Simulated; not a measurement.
# Li2ClF (ordered alloy on rocksalt lattice): testing the settings of Wannier runs, part 2 of 2

Which of these Wannier inputs for Li2ClF (ordered alloy on rocksalt lattice) end well? Each is run as it stands.

Plane waves, PAW; the settings change from run to run, as each input shows. The steps go on from the part before.

### 4 Run 3

Contents of input.yaml:

```yaml
crystal:
  lattice:
    - [3.3431460411, 0.0, 0.0]
    - [0.0, 3.3431460411, 0.0]
    - [0.0, 0.0, 4.6012771398]
  atoms:
    - { symbol: F, position: [0.0, 0.0, 0.0] }
    - { symbol: Li, position: [0.0, 0.0, 0.5] }
    - { symbol: Cl, position: [0.5, 0.5, 0.5] }
    - { symbol: Li, position: [0.5, 0.5, 0.0] }
kpoints:
  mp_grid: { grid: [6, 6, 4] }
  band_path:
    path:
      - [[0.0, 0.0, 0.0], [-9.968038264527e-51, 0.5, 0.0], [0.5, 0.5, 0.0], [0.0, 0.0, 0.0], [0.0, 0.0, 0.5], [-9.968038264527e-51, 0.5, 0.5], [0.5, 0.5, 0.5], [0.0, 0.0, 0.5]]
      - [[-9.968038264527e-51, 0.5, 0.0], [-9.968038264527e-51, 0.5, 0.5]]
      - [[0.5, 0.5, 0.0], [0.5, 0.5, 0.5]]
    npoints: 10
hamiltonian:
  xc: pbe
scf:
  occupations: { method: fixed }
  n_extra_bands: 8
output:
  forces: false
  stress: false
  eigenvalues: true
  wannier:
    kmesh: [6, 6, 4]
    projections:
      - { species: Li, l: s, shell: 2 }
      - { species: F, l: p, shell: 2 }
      - { species: Cl, l: p, shell: 3 }
    minimise: true
    write_hr: true
    conv_tol: 0.001
    max_iter: 1000
    disentanglement: { window: [-8.64, 19.95], frozen_window: [-5.64, 8.75] }
```

Launch:

```console
$ dft run input.yaml --threads 4 --pin off --max-ram 3686MiB --backend cpu --events-out ev --progress --plain --runs-dir out
```

What it wrote:

```text
Warning: RAYON_NUM_THREADS=4 ignored (pool sized by the plan → 4); use --threads N
scf.n_extra_bands = 8 over 10 filled bands (N_el = 20.0): the run solves 18 bands
Engine: dft, aarch64-unknown-linux-gnu
Pseudopotentials: kind: paw
Pseudopotential: F, paw, valence charge 7, recommended cutoff 420 eV (normal), F.paw
Pseudopotential: Li, paw, valence charge 3, recommended cutoff 420 eV (normal), Li.paw
Pseudopotential: Cl, paw, valence charge 7, recommended cutoff 420 eV (normal), Cl.paw
Functional definition: PBE
  parameter kappa = 0.804
  parameter beta = 0.06672455060314922
  exchange = pbe_x(kappa = kappa, mu = beta*pi^2/3)
  correlation = pbe_c(beta = beta)
Crystal: 4 atoms, lattice volume = 51.427 Å³
Basis set: ecut = 420 eV, 1039 PW (Γ)
Bands: 18, of which v1, the nominal top of the filled ones, is band 10 counted from 1 (9 counted from 0)
Symmetry: 16 space group operations
Space group: P4/mmm (ITA 123), of the structure as read, at distance tolerance 3.7e-5 Å
k-points: 30 of 144
Non-local potential: F, projectors of the file, l = 0: 2, l = 1: 2, l = 2: 1
Non-local potential: Li, projectors of the file, l = 0: 3, l = 1: 2, l = 2: 1
Non-local potential: Cl, projectors of the file, l = 0: 2, l = 1: 2, l = 2: 2
PAW form: soft (Blöchl's): semilocal exchange-correlation on the pseudo side does not see the compensation charge
PAW one-centre angular grid: F, 110 points (default); XC on 64 Gauss nodes
PAW one-centre angular grid: Li, 110 points (default); XC on 64 Gauss nodes
PAW one-centre angular grid: Cl, 110 points (default); XC on 64 Gauss nodes
Initial density: superposition of atomic densities (neutral atoms: chi_scale 0, normalization atom), corrected by the library's trained network
Initial wavefunctions: pseudopotential atomic-orbital guess
Functional: x = pbe(κ = 0.804, μ = 0.2195149727645171), c = pbe(β = 0.06672455060314922)
SCF iter   1: F=—  HF=-2303.338411 eV  |F-HF|=—  |Δ(HF+E_count)|=         —  Δρ=1.27e-3  dr2=1.19e-3  ethr=1.77e-3  ⟨swp⟩=4.5  Hψ=2478  notcnv=0  defer=158
preconditioner: auto → none  [insulator: Δε(μ)=6.553 eV  Ē_g=16.824 eV  n_scr=14 (ndim 8)  ℏωp=20.7 eV  f_vac=0.000  ε∞_Penn≈2.5]
SCF iter   2: F=—  HF=-2303.337825 eV  |F-HF|=—  |Δ(HF+E_count)|=   5.86e-4  Δρ=1.29e-3  dr2=4.95e-4  ethr=5.97e-6  ⟨swp⟩=2.0  Hψ=991  notcnv=0  defer=178
SCF iter   3: F=—  HF=-2303.337703 eV  |F-HF|=—  |Δ(HF+E_count)|=   1.23e-4  Δρ=1.99e-4  dr2=3.20e-5  ethr=2.48e-6  ⟨swp⟩=2.0  Hψ=739  notcnv=0  defer=155
SCF iter   4: F=—  HF=-2303.337703 eV  |F-HF|=—  |Δ(HF+E_count)|=   1.49e-7  Δρ=6.46e-5  dr2=1.49e-6  ethr=1.60e-7  ⟨swp⟩=2.1  Hψ=659  notcnv=0  defer=109
SCF iter   5: F=—  HF=-2303.337705 eV  |F-HF|=—  |Δ(HF+E_count)|=   1.84e-6  Δρ=5.20e-5  dr2=1.67e-6  ethr=7.46e-9  ⟨swp⟩=2.0  Hψ=665  notcnv=0  defer=137
SCF iter   6: F=-2303.337704 eV  HF=-2303.337704 eV  |F-HF|=8.12e-9  |Δ(HF+E_count)|=   6.34e-7  Δρ=6.24e-6  dr2=1.93e-8  ethr=5.00e-10  ⟨swp⟩=5.3  Hψ=2582  notcnv=0
SCF 1 converged in 6 iterations: F = -2303.337704 eV  dr2 = 1.93e-8
NSCF: frozen V_eff on 93 k-points
NSCF: frozen V_eff on 34 k-points
the Wannier pass solved 34 of the 144 points of its mesh, and has the states at the others by symmetry: states obtained by the crystal's operations at points that were solved too leave a residual of 2.15e-13 eV (read by the count's bands and the next), within 6.67e-6 eV
NSCF: frozen V_eff on 34 k-points
the Wannier pass solved 34 of the 144 points of its mesh, and has the states at the others by symmetry: states obtained by the crystal's operations at points that were solved too leave a residual of 2.88e-13 eV (read by the count's bands and the next), within 6.67e-6 eV
SCF converged after 6 iterations
Free energy (F): -2303.337704 eV
Harris-Foulkes:  -2303.337704 eV  (|F-HF|=8.12e-9)
Internal energy: -2303.337704 eV  (E = F + TS)
E sigma→0 (E₀):  -2303.337704 eV
Fermi energy:    1.355626 eV
--- Per-component energies (eV) ---
  E_band       = -223.850603
  E_kinetic    = 413.832164
  E_local      = -1034.917598  (includes V_loc(G=0)·N_el)
  E_nonlocal   = 35.501462
  E_hartree    = 352.424718
  E_xc         = -210.634514
  E_vxc        = -254.864903  (∫ρ·V_xc dr)
  E_paw        = -901.795693  (= ΣΔE_a)
  E_vpaw       = -88.256462  (= ΣTr[D̂ρ^β])
  E_aug_tail   = 0.002186  (compensation charges beyond the density's cutoff)
  E_ewald      = -957.750429
  E_smearing   = -0.000000  (= −TS)
  E_closure    = 0.000000  (closes the sum)
  Σ components = -2303.337704   (vs F -2303.337704, Δ=0.00e0)
--- Band table (eV; the first three rows and the last of 30) ---
  k-point 0: bands = ["-41.4096", "-41.3969", "-17.9859", "-12.0286", "-1.5289", "0.2824", "0.2824", "1.1470", "1.3061", "1.3061", "8.2141", "10.8199", "11.4679", "14.3504", "15.6819", "15.6819", "16.9825", "16.9825"]
  k-point 1: bands = ["-41.4077", "-41.3986", "-17.9852", "-12.0620", "-1.1896", "0.4173", "0.4173", "0.7943", "1.1557", "1.1557", "8.9541", "10.9950", "11.4188", "13.4561", "14.7430", "14.7430", "16.9112", "16.9230"]
  k-point 2: bands = ["-41.4042", "-41.4021", "-17.9846", "-12.0949", "-0.6558", "0.2541", "0.6751", "0.6751", "0.8823", "0.8823", "10.6126", "10.8831", "11.2013", "11.9817", "14.2630", "14.2630", "15.9344", "15.9710"]
  k-point 29: bands = ["-41.3981", "-41.3977", "-17.8706", "-11.3398", "-1.2740", "-1.2740", "-0.1442", "-0.1442", "0.2980", "0.4118", "10.6982", "10.6982", "11.2506", "13.1970", "13.6675", "16.0131", "16.0131", "16.5918"]
Error: a combination of the trial orbitals is all but absent from the optimal subspace at ik = 14: its weight there is 1.8e-15 of the largest combination's or less, which the computation cannot tell from zero, so that the projections give no starting gauge (the trial orbitals are those of output.wannier.projections, and ik = 14 is k-point 15 of the .win and .amn files); move output.wannier.disentanglement.frozen_window, whose bands are always kept in the subspace
```

It took 3 s on 4 threads of Arm Neoverse V2, shared host; peak memory 0.34 GiB.

Diagnosis: It ended in an error. Some combination of the trial orbitals has almost no weight, at one k point, in the states chosen from the window. To mend it, choose trial orbitals that match the bands, or move the windows as the message advises.

### 5 Summary

This closing draws on all 2 parts.

```tsv
run	settings	ended	fault	time
1	PBE, 8 functions, 6×6×4, window -8.64 to 19.95 eV, frozen -5.64 to 8.75 eV	stopped by an error	some combination of the trial orbitals has almost no weight, at one k point, in the states chosen from the window	3 s
2	HSE06, 8 functions, 6×6×4, window -9.67 to 20.39 eV, frozen -6.67 to 9.19 eV	stopped by an error	some combination of the trial orbitals has almost no weight, at one k point, in the states chosen from the window	2.1 min
3	PBE, 8 functions, 6×6×4, window -8.64 to 19.95 eV, frozen -5.64 to 8.75 eV	stopped by an error	some combination of the trial orbitals has almost no weight, at one k point, in the states chosen from the window	3 s
```

3 stopped by an error. No run passed without a fault or warning, so no result is quoted.
